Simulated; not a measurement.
# GaN2H+ (doublet): trial inputs and their diagnosis

3 inputs are run for GaN2H+ (doublet) as typed; the log has to tell whether the result can be used and what must change.

Method: the settings change from run to run; program: unnamed code, Gaussian basis.

35 further runs of the same task are left out: 9 for a known fault of the program, 9 that didn't finish, 17 set aside as unsound or not needed.

## Step 1: What is computed

The geometry is a PBE0/def2-TZVP stationary point (not a proven minimum) of the parent state, kept for this charge and spin. No spin-orbit coupling is included. 

4 atoms, charge 1, spin multiplicity 2.

Atoms are counted from 1 here; the program's logs count them from 0.

Bond lengths: Ga1–N2 1.969 Å, Ga1–H4 1.576 Å, N2–N3 1.119 Å. Angles: N2–Ga1–H4 107.9°, Ga1–N2–N3 172.2°.

## Step 2: Input 1

Contents of in.yaml:

```yaml
crystal:
  periodic: [false, false, false]
  atoms:
    - {symbol: Ga, position_ang: [0.000000, -0.040877, 0.709707]}
    - {symbol: N, position_ang: [0.000000, 0.089387, -1.254874]}
    - {symbol: N, position_ang: [0.000000, 0.011680, -2.370926]}
    - {symbol: H, position_ang: [0.000000, 1.423157, 1.292326]}
basis:
  gaussian: {orbitals: cc-pVDZ}
total_charge: 1
magnetization: {spin_polarized: true, initial_magnetization: 2}
hamiltonian: {xc: hf}
output: {orbitals: {seedname: orbitals}}
```

Launch:

```sh
$ dft run in.yaml --threads 1 --pin off --events-out ev --progress --plain --max-ram 2393MiB
```

The program printed:

```text
Error: a molecule whose nuclei and cores have a total charge of 46 cannot have a net charge of 1 together with 2 unpaired electrons
```

Run time: 0.03 s. Hardware: 1 thread of Arm Neoverse V2, shared host.

Diagnosis: The run was refused. The number of unpaired electrons doesn't fit the electron count. Fix: make charge and initial_magnetization agree.

## Step 3: Input 2

Contents of in.yaml:

```yaml
crystal:
  periodic: [false, false, false]
  atoms:
    - {symbol: Ga, position_ang: [0.000000, -0.040877, 0.709707]}
    - {symbol: N, position_ang: [0.000000, 0.089387, -1.254874]}
    - {symbol: N, position_ang: [0.000000, 0.011680, -2.370926]}
    - {symbol: H, position_ang: [0.000000, 1.423157, 1.292326]}
basis:
  gaussian: {orbitals: 6-31G}
total_charge: 1
magnetization: {spin_polarized: false, initial_magnetization: 1}
correlation: {method: sc_nevpt2, electrons: outside_noble_gas, active_space: {window: {electrons: 1, orbitals: 8}}}
scf: {lower_state_search: light}
symmetry: c1
```

Same command.

The program printed:

```text
Error: YAML parse error: error: line 14 column 1: unknown field `symmetry`, expected one of crystal, accuracy, basis, kpoints, hamiltonian, magnetization, projection, total_charge, correlation, batch, efield, external_charges, scf, relax, neb, saddle, md, ramp, phonons, dielectric, real_time, elastic, magnetic_configurations, gw, evaluate, workflow, output, checkpoint, execution
  --> <input>:14:1
   |
12 | correlation: {method: sc_nevpt2, electrons: outside_noble_gas, ac…
13 | scf: {lower_state_search: light}
14 | symmetry: c1
   | ^ unknown field `symmetry`, expected one of crystal, accuracy, basis, kpoints, hamiltonian, magnetization, projection, total_charge, correlation, batch, efield, external_charges, scf, relax, neb, saddle, md, ramp, phonons, dielectric, real_time, elastic, magnetic_configurations, gw, evaluate, workflow, output, checkpoint, execution
```

Run time: 0.03 s. Hardware: 1 thread of Arm Neoverse V2, shared host.

Diagnosis: The run was refused. The input holds a key that the program doesn't read here. Fix: remove it or spell it as the reference does.

## Step 4: Input 3

Contents of in.yaml:

```yaml
crystal:
  periodic: [false, false, false]
  atoms:
    - {symbol: Ga, position_ang: [0.000000, -0.040877, 0.709707]}
    - {symbol: N, position_ang: [0.000000, 0.089387, -1.254874]}
    - {symbol: N, position_ang: [0.000000, 0.011680, -2.370926]}
    - {symbol: H, position_ang: [0.000000, 1.423157, 1.292326]}
basis:
  gaussian: {orbitals: STO-3G}
total_charge: 1
magnetization: {spin_polarized: false, initial_magnetization: 1}
correlation: {method: ccsd(t), electrons: outside_noble_gas}
scf: {lower_state_search: full}
```

Same command.

The program printed:

```text
Error: YAML parse error: error: line 12 column 23: unknown variant `ccsd(t)`, expected one of mp2, rpa, ccsd, ccsd_t, bccd, bccd_t, ccsdt, ccsdt_q, ccsdt_q_b, ccsdtq, fci, sc_nevpt2, fic_nevpt4_sd, fic_mrcisd_q, fic_mrcisd_q_relaxed
  --> <input>:12:23
   |
10 | total_charge: 1
11 | magnetization: {spin_polarized: false, initial_magnetization: 1}
12 | correlation: {method: ccsd(t), electrons: outside_noble_gas}
   |                       ^ unknown variant `ccsd(t)`, expected one of mp2, rpa, ccsd, ccsd_t, bccd, bccd_t, ccsdt, ccsdt_q, ccsdt_q_b, ccsdtq, fci, sc_nevpt2, fic_nevpt4_sd, fic_mrcisd_q, fic_mrcisd_q_relaxed
13 | scf: {lower_state_search: full}
   |
```

Run time: 0.03 s. Hardware: 1 thread of Arm Neoverse V2, shared host.

Diagnosis: The run was refused. The method's name isn't one that the program knows. To mend it, name one from the list in the message.

## Step 5: How the runs ended

```csv
input,level,ended,cause,time
1,HF/cc-pVDZ,refused,the number of unpaired electrons doesn't fit the electron count,0.03 s
2,"NEVPT2(1,8)/6-31G",refused,the input holds a key that the program doesn't read here,0.03 s
3,'ccsd(t)'/STO-3G,refused,the method's name isn't one that the program knows,0.03 s
```

3 refused.
